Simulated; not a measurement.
# Sr2C: how the settings move a single-point run

Aim: see which settings change the result for Sr2C, by how much, and at what cost. The cell is built on a prototype (antifluorite) and needn't be the phase found in nature.

Computed with an electronic-structure code (reference: DFT, PBE, plane waves, PAW, unless a step's input says otherwise).

8 further runs of the same task are left out: 3 for a known fault of the program, 5 that didn't finish.

### 1 The starting structure

It takes space group Fm-3m (No. 225, cubic). The conventional cell has a = 6.720 Å, b = 6.720 Å, c = 6.720 Å, α = 90.00°, β = 90.00°, γ = 90.00°. C (site symmetry m-3m) has 8 Sr at 2.91 Å as nearest neighbours. Around Sr (site symmetry -43m) lie 4 C at 2.91 Å.

Structure file:

```cif
data_structure
_symmetry_space_group_name_H-M 'P 1'
_symmetry_Int_Tables_number 1
_cell_length_a 4.7520
_cell_length_b 4.7520
_cell_length_c 4.7520
_cell_angle_alpha 60.000
_cell_angle_beta 60.000
_cell_angle_gamma 60.000
_cell_volume 75.88
loop_
_atom_site_label
_atom_site_type_symbol
_atom_site_fract_x
_atom_site_fract_y
_atom_site_fract_z
_atom_site_occupancy
C1 C 0.00000 0.00000 0.00000 1
Sr1 Sr 0.25000 0.25000 0.25000 1
Sr2 Sr 0.75000 0.75000 0.75000 1
```

### 2 The reference run

File input.yaml:

```yaml
crystal:
  lattice:
    - [0.0, 3.3601424502, 3.3601424502]
    - [3.3601424502, 0.0, 3.3601424502]
    - [3.3601424502, 3.3601424502, 0.0]
  atoms:
    - { symbol: C, position: [0.0, 0.0, 0.0] }
    - { symbol: Sr, position: [0.25, 0.25, 0.25] }
    - { symbol: Sr, position: [0.75, 0.75, 0.75] }
kpoints:
  mp_grid: { grid: [4, 4, 4] }
hamiltonian:
  xc: pbe
scf:
  occupations: { method: fermi_dirac, width: 0.02 }
  n_extra_bands: 4
output:
  forces: true
  stress: true
  eigenvalues: true
```

Launch:

```bash
> dft run input.yaml --threads 4 --pin off --max-ram 3686MiB --backend cpu --events-out ev --progress --plain --runs-dir out
```

The program printed, shortened:

```text
Warning: RAYON_NUM_THREADS=4 ignored (pool sized by the plan → 4); use --threads N
scf.n_extra_bands = 4 over 12 filled bands (N_el = 24.0): the run solves 16 bands
[...]
Pseudopotentials: kind: paw
Pseudopotential: C, paw, valence charge 4, recommended cutoff 420 eV (normal), C.paw
Pseudopotential: Sr, paw, valence charge 10, recommended cutoff 420 eV (normal), Sr.paw
Functional definition: PBE
[...]
Crystal: 3 atoms, lattice volume = 75.876 Å³
Basis set: ecut = 420 eV, 1459 PW (Γ), exchange–correlation on 64×64×64 points (8 copies of the dense FFT grid, shifted against one another)
Bands: 16, of which v1, the nominal top of the filled ones, is band 12 counted from 1 (11 counted from 0)
Symmetry: 48 space group operations
Space group: Fm-3m (ITA 225), of the structure as read, at distance tolerance 4.2e-5 Å
k-points: 8 of 64
[...]
SCF iter   1: F=—  HF=-7337.524992 eV  |F-HF|=—  |Δ(HF+E_count)|=         —  Δρ=2.87e-3  dr2=1.45e-2  ethr=1.77e-3  ⟨swp⟩=10.1  Hψ=902  notcnv=0
[...]
SCF iter   6: F=-7337.526305 eV  HF=-7337.526305 eV  |F-HF|=1.12e-9  |Δ(HF+E_count)|=   4.94e-8  Δρ=3.37e-6  dr2=8.23e-9  ethr=2.75e-10  ⟨swp⟩=3.8  Hψ=563  notcnv=0
[...]
SCF converged after 6 iterations
Free energy (F): -7337.526305 eV
[...]
E sigma→0 (E₀):  -7337.524204 eV
Entropy (-TS):   -0.004204 eV (-1.401 meV/atom)
Fermi energy:    8.258297 eV
[...]
--- Forces (eV/Å), atoms counted from 1 ---
  atom   1  C     -0.00000000     0.00000000    -0.00000000
  atom   2  Sr     0.00000000    -0.00000000     0.00000000
  atom   3  Sr     0.00000000    -0.00000000    -0.00000000
[...]
--- Stress (GPa, compression-positive) ---
        0.213558       0.000000       0.000000
        0.000000       0.213558      -0.000000
       -0.000000      -0.000000       0.213558
  P = ⅓ Tr σ = 0.2136 GPa (2.136 kbar)
--- Band table (eV; the first three rows and the last of 8) ---
  k-point 0: bands = ["-27.0475", "-26.7775", "-9.3021", "-9.3021", "-9.3021", "-8.6501", "-8.6501", "-8.6501", "-0.0005", "6.8750", "6.8750", "6.8750", "8.1813", "9.6021", "9.6021", "13.3943"]
[...]
```

It took 2.5 s on 4 threads of an x86-64 CPU, shared host; peak memory 0.32 GiB.

### 3 A run with other settings

Edit input.yaml of step 2 so:

```diff
@@ -16,2 +16,4 @@
   n_extra_bands: 4
+  convergence: { dr2_threshold: 0.0001 }
+  max_iter: 98
 output:
```

Launch:

```bash
> dft run input.yaml --threads 4 --pin off --max-ram 3686MiB --backend cpu --events-out ev --progress --plain --runs-dir out
```

The program printed, shortened:

```text
Warning: scf.convergence.dr2_threshold = 1e-4 eV is looser than this run's default, which is 1e-7 eV or tighter. The error in the forces grows as the threshold's square root, so leave the key out unless less accurate forces are enough
Warning: output.stress: scf.convergence.dr2_threshold = 1e-4 eV is looser than the 3e-10 eV advised for a printed stress (1e-10 eV for each atom of the cell: 3). What an SCF threshold leaves in a stress goes as its square root, and in the free energy as the threshold itself, and one [...]
Warning: RAYON_NUM_THREADS=4 ignored (pool sized by the plan → 4); use --threads N
scf.n_extra_bands = 4 over 12 filled bands (N_el = 24.0): the run solves 16 bands
[...]
Pseudopotentials: kind: paw
Pseudopotential: C, paw, valence charge 4, recommended cutoff 420 eV (normal), C.paw
Pseudopotential: Sr, paw, valence charge 10, recommended cutoff 420 eV (normal), Sr.paw
Functional definition: PBE
[...]
Crystal: 3 atoms, lattice volume = 75.876 Å³
Basis set: ecut = 420 eV, 1459 PW (Γ), exchange–correlation on 64×64×64 points (8 copies of the dense FFT grid, shifted against one another)
Bands: 16, of which v1, the nominal top of the filled ones, is band 12 counted from 1 (11 counted from 0)
Symmetry: 48 space group operations
Space group: Fm-3m (ITA 225), of the structure as read, at distance tolerance 4.2e-5 Å
k-points: 8 of 64
[...]
SCF iter   1: F=—  HF=-7337.524992 eV  |F-HF|=—  |Δ(HF+E_count)|=         —  Δρ=2.87e-3  dr2=1.45e-2  ethr=1.77e-3  ⟨swp⟩=10.1  Hψ=902  notcnv=0
[...]
SCF iter   6: F=-7337.526305 eV  HF=-7337.526305 eV  |F-HF|=1.16e-9  |Δ(HF+E_count)|=   4.94e-8  Δρ=3.37e-6  dr2=8.14e-9  ethr=2.76e-10  ⟨swp⟩=1.8  Hψ=400  notcnv=0
[...]
SCF converged after 6 iterations
Free energy (F): -7337.526305 eV
[...]
E sigma→0 (E₀):  -7337.524204 eV
Entropy (-TS):   -0.004204 eV (-1.401 meV/atom)
Fermi energy:    8.258297 eV
[...]
--- Forces (eV/Å), atoms counted from 1 ---
  atom   1  C     -0.00000000     0.00000000    -0.00000000
  atom   2  Sr     0.00000000     0.00000000    -0.00000000
  atom   3  Sr    -0.00000000     0.00000000     0.00000000
[...]
--- Stress (GPa, compression-positive) ---
        0.213583       0.000000       0.000000
        0.000000       0.213583      -0.000000
       -0.000000       0.000000       0.213583
  P = ⅓ Tr σ = 0.2136 GPa (2.136 kbar)
--- Band table (eV; the first three rows and the last of 8) ---
  k-point 0: bands = ["-27.0475", "-26.7775", "-9.3021", "-9.3021", "-9.3021", "-8.6501", "-8.6501", "-8.6501", "-0.0005", "6.8750", "6.8750", "6.8750", "8.1813", "9.6021", "9.6021", "13.3943"]
[...]
```

It took 2.5 s on 4 threads of an x86-64 CPU, shared host; peak memory 0.32 GiB.

### 4 Checking the result

The run converged and reported no error, with warnings (force scf threshold loose, stress scf threshold loose). Its log warns: «scf.convergence.dr2_threshold = 1e-4 eV is looser than this run's default, which is 1e-7 eV or tighter. The error in the forces grows as the threshold's square root ...»

The threshold asked is loose, but the program put off the close and ended at dr2 = 8.1e-9, so little accuracy was lost here.

The way back: delete scf.convergence.dr2_threshold (the default then holds).

Energy and cycle count are those of the reference, so the change (convergence setting) left the result and the number of cycles as they were.

### 5 Changed: mp_grid.grid [5, 5, 5]

Edit input.yaml of step 2 so:

```diff
@@ -10,3 +10,3 @@
 kpoints:
-  mp_grid: { grid: [4, 4, 4] }
+  mp_grid: { grid: [5, 5, 5] }
 hamiltonian:
```

Launch:

```bash
> dft run input.yaml --threads 4 --pin off --max-ram 3686MiB --backend cpu --events-out ev --progress --plain --runs-dir out
```

The program printed, shortened:

```text
Warning: RAYON_NUM_THREADS=4 ignored (pool sized by the plan → 4); use --threads N
scf.n_extra_bands = 4 over 12 filled bands (N_el = 24.0): the run solves 16 bands
[...]
Pseudopotentials: kind: paw
Pseudopotential: C, paw, valence charge 4, recommended cutoff 420 eV (normal), C.paw
Pseudopotential: Sr, paw, valence charge 10, recommended cutoff 420 eV (normal), Sr.paw
Functional definition: PBE
[...]
Crystal: 3 atoms, lattice volume = 75.876 Å³
Basis set: ecut = 420 eV, 1459 PW (Γ), exchange–correlation on 64×64×64 points (8 copies of the dense FFT grid, shifted against one another)
Bands: 16, of which v1, the nominal top of the filled ones, is band 12 counted from 1 (11 counted from 0)
Symmetry: 48 space group operations
Space group: Fm-3m (ITA 225), of the structure as read, at distance tolerance 4.2e-5 Å
k-points: 10 of 125
[...]
SCF iter   6: F=-7337.517046 eV  HF=-7337.517046 eV  |F-HF|=1.55e-8  |Δ(HF+E_count)|=   2.30e-7  Δρ=4.17e-6  dr2=2.04e-8  ethr=4.17e-10  ⟨swp⟩=7.8  Hψ=907  notcnv=0
[...]
SCF converged after 6 iterations
Free energy (F): -7337.517046 eV
[...]
E sigma→0 (E₀):  -7337.515836 eV
Entropy (-TS):   -0.002421 eV (-0.807 meV/atom)
Fermi energy:    8.265823 eV
[...]
--- Forces (eV/Å), atoms counted from 1 ---
  atom   1  C     -0.00000000    -0.00000000    -0.00000000
  atom   2  Sr    -0.00000000    -0.00000000    -0.00000000
  atom   3  Sr    -0.00000000    -0.00000000     0.00000000
[...]
--- Stress (GPa, compression-positive) ---
        0.706380       0.000000      -0.000000
       -0.000000       0.706380      -0.000000
        0.000000       0.000000       0.706380
  P = ⅓ Tr σ = 0.7064 GPa (7.064 kbar)
--- Band table (eV; the first three rows and the last of 10) ---
  k-point 0: bands = ["-27.0380", "-26.7678", "-9.2941", "-9.2941", "-9.2941", "-8.6414", "-8.6414", "-8.6414", "0.0818", "6.9244", "6.9244", "6.9244", "8.1932", "9.6052", "9.6052", "13.4350"]
[...]
```

Run time: 3.2 s. Hardware: 4 threads of an x86-64 CPU, shared host; peak memory 0.32 GiB.

Changing the k-point mesh moves the energy by +3.1 meV/atom, and the pressure goes from 0.2 to 0.7 GPa. The energy is not variational in the mesh, so the sign tells nothing.

### 6 Changing settings: dispersion d3bj

Edit input.yaml of step 2 so:

```diff
@@ -13,2 +13,3 @@
   xc: pbe
+  dispersion: d3bj
 scf:
```

Launch:

```bash
> dft run input.yaml --threads 4 --pin off --max-ram 3686MiB --backend cpu --events-out ev --progress --plain --runs-dir out
```

The program printed, shortened:

```text
Warning: RAYON_NUM_THREADS=4 ignored (pool sized by the plan → 4); use --threads N
scf.n_extra_bands = 4 over 12 filled bands (N_el = 24.0): the run solves 16 bands
[...]
Pseudopotentials: kind: paw
Pseudopotential: C, paw, valence charge 4, recommended cutoff 420 eV (normal), C.paw
Pseudopotential: Sr, paw, valence charge 10, recommended cutoff 420 eV (normal), Sr.paw
Functional definition: PBE
[...]
Crystal: 3 atoms, lattice volume = 75.876 Å³
Basis set: ecut = 420 eV, 1459 PW (Γ), exchange–correlation on 64×64×64 points (8 copies of the dense FFT grid, shifted against one another)
Bands: 16, of which v1, the nominal top of the filled ones, is band 12 counted from 1 (11 counted from 0)
Symmetry: 48 space group operations
Space group: Fm-3m (ITA 225), of the structure as read, at distance tolerance 4.2e-5 Å
k-points: 8 of 64
[...]
SCF iter   6: F=-7338.291832 eV  HF=-7338.291832 eV  |F-HF|=1.12e-9  |Δ(HF+E_count)|=   4.94e-8  Δρ=3.37e-6  dr2=8.23e-9  ethr=2.75e-10  ⟨swp⟩=3.8  Hψ=563  notcnv=0
[...]
SCF converged after 6 iterations
Free energy (F): -7338.291832 eV
[...]
E sigma→0 (E₀):  -7338.289730 eV
Entropy (-TS):   -0.004204 eV (-1.401 meV/atom)
Fermi energy:    8.258297 eV
[...]
--- Forces (eV/Å), atoms counted from 1 ---
  atom   1  C     -0.00000000    -0.00000000     0.00000000
  atom   2  Sr     0.00000000    -0.00000000     0.00000000
  atom   3  Sr     0.00000000    -0.00000000    -0.00000000
[...]
--- Stress (GPa, compression-positive) ---
       -1.373194       0.000000      -0.000000
        0.000000      -1.373194      -0.000000
       -0.000000      -0.000000      -1.373194
  P = ⅓ Tr σ = -1.3732 GPa (-13.732 kbar)
--- Band table (eV; the first three rows and the last of 8) ---
  k-point 0: bands = ["-27.0475", "-26.7775", "-9.3021", "-9.3021", "-9.3021", "-8.6501", "-8.6501", "-8.6501", "-0.0005", "6.8750", "6.8750", "6.8750", "8.1813", "9.6021", "9.6021", "13.3943"]
[...]
```

It took 2.6 s on 4 threads of an x86-64 CPU, shared host; peak memory 0.32 GiB.

The energy moves by -255.2 meV/atom, nearly all of it the dispersion term itself (-255.2 meV/atom); that offset belongs to the model and is no gain or loss of stability; the pressure goes from 0.2 to -1.4 GPa.

### 7 Changing settings: accuracy high

Edit input.yaml of step 2 so:

```diff
@@ -20 +20,2 @@
   eigenvalues: true
+accuracy: high
```

Launch:

```bash
> dft run input.yaml --threads 4 --pin off --max-ram 3686MiB --backend cpu --events-out ev --progress --plain --runs-dir out
```

The program printed, shortened:

```text
Warning: RAYON_NUM_THREADS=4 ignored (pool sized by the plan → 4); use --threads N
scf.n_extra_bands = 4 over 12 filled bands (N_el = 24.0): the run solves 16 bands
[...]
Pseudopotentials: kind: paw
Pseudopotential: C, paw, valence charge 4, recommended cutoff 420 eV (normal), C.paw
Pseudopotential: Sr, paw, valence charge 10, recommended cutoff 420 eV (normal), Sr.paw
Functional definition: PBE
[...]
Crystal: 3 atoms, lattice volume = 75.876 Å³
Basis set: ecut = 420 eV, 1459 PW (Γ), exchange–correlation on 72×72×72 points (8 copies of the dense FFT grid, shifted against one another)
Bands: 16, of which v1, the nominal top of the filled ones, is band 12 counted from 1 (11 counted from 0)
Symmetry: 48 space group operations
Space group: Fm-3m (ITA 225), of the structure as read, at distance tolerance 4.2e-5 Å
k-points: 8 of 64
[...]
SCF iter   1: F=—  HF=-7337.524988 eV  |F-HF|=—  |Δ(HF+E_count)|=         —  Δρ=2.87e-3  dr2=1.45e-2  ethr=1.77e-3  ⟨swp⟩=10.1  Hψ=902  notcnv=0
[...]
SCF iter   8: F=-7337.526305 eV  HF=-7337.526305 eV  |F-HF|=4.55e-12  |Δ(HF+E_count)|=  1.53e-10  Δρ=6.87e-8  dr2=5.38e-12  ethr=1.00e-12  ⟨swp⟩=7.1  Hψ=670  notcnv=0
[...]
SCF converged after 8 iterations
Free energy (F): -7337.526305 eV
[...]
E sigma→0 (E₀):  -7337.524203 eV
Entropy (-TS):   -0.004204 eV (-1.401 meV/atom)
Fermi energy:    8.258271 eV
[...]
--- Forces (eV/Å), atoms counted from 1 ---
  atom   1  C     -0.00000000     0.00000000     0.00000000
  atom   2  Sr     0.00000000    -0.00000000    -0.00000000
  atom   3  Sr     0.00000000    -0.00000000    -0.00000000
[...]
--- Stress (GPa, compression-positive) ---
        0.213514       0.000000      -0.000000
       -0.000000       0.213514      -0.000000
       -0.000000       0.000000       0.213514
  P = ⅓ Tr σ = 0.2135 GPa (2.135 kbar)
--- Band table (eV; the first three rows and the last of 8) ---
  k-point 0: bands = ["-27.0475", "-26.7775", "-9.3021", "-9.3021", "-9.3021", "-8.6501", "-8.6501", "-8.6501", "-0.0005", "6.8749", "6.8749", "6.8749", "8.1813", "9.6021", "9.6021", "13.3942"]
[...]
```

Wall time 2.5 s (4 threads of an x86-64 CPU, shared host); peak memory 0.33 GiB.

The changed input (accuracy level) leaves the energy the same to the digits printed.

### 8 Changing settings: mp_grid.shift [0, 0, 0.5]

Edit input.yaml of step 2 so:

```diff
@@ -10,3 +10,3 @@
 kpoints:
-  mp_grid: { grid: [4, 4, 4] }
+  mp_grid: { grid: [4, 4, 4], shift: [0, 0, 0.5] }
 hamiltonian:
```

Launch:

```bash
> dft run input.yaml --threads 4 --pin off --max-ram 3686MiB --backend cpu --events-out ev --progress --plain --runs-dir out
```

The program printed, shortened:

```text
Warning: crystal.symmetry: narrowed to the stabiliser of the k-point mesh — unitary ops 48 → 12; excluded 36 operations that carry a point of the 4×4×4 mesh (shift [0, 0, 0.5]) off the mesh (the run samples exactly the mesh kpoints.mp_grid names, as under crystal.symmetry.detect: false, [...]
Warning: RAYON_NUM_THREADS=4 ignored (pool sized by the plan → 4); use --threads N
scf.n_extra_bands = 4 over 12 filled bands (N_el = 24.0): the run solves 16 bands
[...]
Pseudopotentials: kind: paw
Pseudopotential: C, paw, valence charge 4, recommended cutoff 420 eV (normal), C.paw
Pseudopotential: Sr, paw, valence charge 10, recommended cutoff 420 eV (normal), Sr.paw
Functional definition: PBE
[...]
Crystal: 3 atoms, lattice volume = 75.876 Å³
Basis set: ecut = 420 eV, 1459 PW (Γ), exchange–correlation on 64×64×64 points (8 copies of the dense FFT grid, shifted against one another)
Bands: 16, of which v1, the nominal top of the filled ones, is band 12 counted from 1 (11 counted from 0)
Symmetry: 12 space group operations
k-points: 10 of 64
[...]
SCF iter   1: F=—  HF=-7337.523962 eV  |F-HF|=—  |Δ(HF+E_count)|=         —  Δρ=5.34e-3  dr2=5.85e-2  ethr=1.77e-3  ⟨swp⟩=10.4  Hψ=1151  notcnv=0
[...]
SCF iter   8: F=-7337.516594 eV  HF=-7337.516594 eV  |F-HF|=1.00e-9  |Δ(HF+E_count)|=   7.99e-8  Δρ=3.84e-6  dr2=7.81e-9  ethr=4.17e-10  ⟨swp⟩=7.5  Hψ=865  notcnv=0
[...]
SCF converged after 8 iterations
Free energy (F): -7337.516594 eV
[...]
E sigma→0 (E₀):  -7337.516165 eV
Entropy (-TS):   -0.000858 eV (-0.286 meV/atom)
Fermi energy:    8.332192 eV
[...]
--- Forces (eV/Å), atoms counted from 1 ---
  atom   1  C     -0.00000000    -0.00000000    -0.00000000
  atom   2  Sr     0.00705376     0.00705376    -0.00705376
  atom   3  Sr    -0.00705376    -0.00705376     0.00705376
[...]
--- Stress (GPa, compression-positive) ---
        0.552939      -0.011319       0.011319
       -0.011319       0.552939       0.011319
        0.011319       0.011319       0.552939
  P = ⅓ Tr σ = 0.5529 GPa (5.529 kbar)
--- Band table (eV; the first three rows and the last of 10) ---
  k-point 0: bands = ["-27.0226", "-26.7729", "-9.2777", "-9.2688", "-9.2688", "-8.6823", "-8.6663", "-8.6663", "0.1814", "6.6321", "7.0358", "7.0358", "8.8937", "9.7398", "9.7398", "12.8160"]
[...]
```

It took 2.4 s on 4 threads of an x86-64 CPU, shared host; peak memory 0.32 GiB.

Changing the k-point mesh moves the energy by +3.2 meV/atom, and the pressure goes from 0.2 to 0.6 GPa and a gap of 0.15 eV opens on the mesh. The energy is not variational in the mesh, so the sign tells nothing. A gap read on a mesh depends on which points the mesh holds, and a coarse mesh shifts the density too.

### 9 All runs together

| run | ending | energy change | pressure (GPa) | gap (eV) | force (eV/Å) | cycles | time |
| --- | --- | --- | --- | --- | --- | --- | --- |
| reference | converged | 0 | 0.2 | 0.00 | 0.00 | 6 | 2.5 s |
| 1: dr2_threshold 0.0001 | converged | 0.0 meV/atom | 0.2 | 0.00 | 0.00 | 6 | 2.5 s |
| 2: mp_grid.grid [5, 5, 5] | converged | +3.1 meV/atom | 0.7 | 0.00 | 0.00 | 6 | 3.2 s |
| 3: dispersion d3bj | converged | -255.2 meV/atom (offset of the dispersion model) | -1.4 | 0.00 | 0.00 | 6 | 2.6 s |
| 4: accuracy high | converged | 0.0 meV/atom | 0.2 | 0.00 | 0.00 | 8 | 2.5 s |
| 5: mp_grid.shift [0, 0, 0.5] | converged | +3.2 meV/atom | 0.6 | 0.15 | 0.01 | 8 | 2.4 s |

Residual by cycle in the longest SCF loop of each run; runs are numbered as in the table. The quantity is the density residual dr2, in eV.

| cycle | reference | run 1 | run 2 | run 3 | run 4 | run 5 |
| --- | --- | --- | --- | --- | --- | --- |
| 1 | 0.0145 | 0.0145 | 0.0537 | 0.0145 | 0.0145 | 0.0585 |
| 2 | 5.9e-4 | 5.9e-4 | 0.00412 | 5.9e-4 | 5.9e-4 | 0.14 |
| 3 | 1.2e-4 | 1.2e-4 | 5.2e-4 | 1.2e-4 | 1.2e-4 | 0.00806 |
| 4 | 4.3e-7 | 4.3e-7 | 2.9e-5 | 4.3e-7 | 4.3e-7 | 0.00233 |
| 5 | 6.6e-8 | 6.6e-8 | 8.4e-7 | 6.6e-8 | 6.7e-8 | 9.4e-4 |
| 6 | 8.2e-9 | 8.1e-9 | 2.0e-8 | 8.2e-9 | 8.4e-9 | 5.1e-5 |
| 7 | - | - | - | - | 2.8e-10 | 4.4e-7 |
| 8 | - | - | - | - | 5.4e-12 | 7.8e-9 |

Of the converged runs whose energies compare with the reference's, «mp_grid.shift [0, 0, 0.5]» moves the energy most (+3.2 meV/atom).
